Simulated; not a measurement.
# Lu3N2: from a guess to a relaxed structure, part 3 of 3

Aim: relax a trial structure of Lu3N2 and see where it ends.

DFT PBE, scalar-relativistic, plane waves, PAW.

### Step 5. Changed: mp_grid.shift [0.5, 0.5, 0.5], xc pbesol, ecutwfc left out

The input, input.yaml:

```yaml
crystal:
  lattice:
    - [2.9041148794, 1.6766915074, 3.8067188909]
    - [-2.9041148794, 1.6766915074, 3.8067188909]
    - [0.0, -3.3533830147, 3.8067188909]
  atoms:
    - { symbol: Lu, position: [0.0, 0.0, 0.0] }
    - { symbol: Lu, position: [0.3658230866, 0.3658230866, 0.3658230866] }
    - { symbol: Lu, position: [0.6341769134, 0.6341769134, 0.6341769134] }
    - { symbol: "N", position: [0.8064771363, 0.8064771363, 0.8064771363] }
    - { symbol: "N", position: [0.1935228637, 0.1935228637, 0.1935228637] }
kpoints:
  mp_grid: { grid: [12, 12, 12], shift: [0.5, 0.5, 0.5] }
hamiltonian:
  xc: pbesol
scf:
  occupations: { method: gaussian, width: 0.1 }
output:
  forces: true
  eigenvalues: true
  stress: true
```

Started as:

```bash
$ dft run input.yaml --threads 1 --pin off --max-ram 2560MiB --backend cpu --events-out ev --progress --plain --runs-dir out
```

Standard output (excerpt; [...] marks lines left out):

```text
Warning: RAYON_NUM_THREADS=1 ignored (pool sized by the plan → 1); use --threads N
[...]
Pseudopotentials: kind: paw
Pseudopotential: Lu, paw, valence charge 25, recommended cutoff 420 eV (normal), Lu.paw
Pseudopotential: N, paw, valence charge 5, recommended cutoff 420 eV (normal), N.paw
Functional definition: PBEsol
[...]
Crystal: 5 atoms, lattice volume = 111.216 Å³
[...]
  atom   2  Lu     0.00000000    -0.00000000    -0.19338111
  atom   3  Lu     0.00000000     0.00000000     0.19338111
  atom   4  N      0.00000000    -0.00000000    -0.06932531
  atom   5  N      0.00000000     0.00000000     0.06932531
[...]
--- Stress (GPa, compression-positive) ---
       -2.259291       0.000000      -0.000000
        0.000000      -2.259291      -0.000000
        0.000000      -0.000000      -4.273627
  P = ⅓ Tr σ = -2.9307 GPa (-29.307 kbar)
--- Band table (eV; the first three rows and the last of 182) ---
[...]
```

Run time: 2.4 min. Hardware: 1 thread of Intel Xeon at 2.50GHz (Skylake/Cascade Lake), shared host; peak memory 0.89 GiB.

| run | ending | energy change | pressure (GPa) | gap (eV) | force (eV/Å) | cycles | time |
| --- | --- | --- | --- | --- | --- | --- | --- |
| step 4 | converged | - | 0.0 | 0.00 | 0.00 | - | 17 min |
| variant | converged | not comparable | -2.9 | 0.00 | 0.19 | 10 | 2.4 min |

Total energies don't compare across a change of functional; the pressure goes from 0.0 to -2.9 GPa and the largest force goes from 0.00 to 0.19 eV/Å. The k-point mesh changed too.

### Step 6. Summary of results

The summary covers parts 1 to 3. Changes of volume or cell count from the first structure of part 1.

| quantity | value |
| --- | --- |
| symmetry at the end (tolerance 0.05 Å) | space group R-3m (No. 166) |
| conventional cell | a = 5.808 Å, b = 5.808 Å, c = 11.420 Å, α = 90.00°, β = 90.00°, γ = 120.00° |
| volume | 22.24 Å³/atom |
| energy over the elements (uncorrected; H, N, O, F and Cl as molecules) | +0.31 eV/atom |
| gap on the mesh | none (metal) |

In words: The space group R-3m (No. 166) is kept, and the volume per atom grows by 7.8 % from the first guess. With a positive formation energy it can't be a ground state. No finished test with a distortion of lower symmetry is shown, so the end may be a saddle point. The runs treat Lu without spin-orbit coupling. The final runs have no spin polarisation, so no magnetic state was tried and one may lie lower.
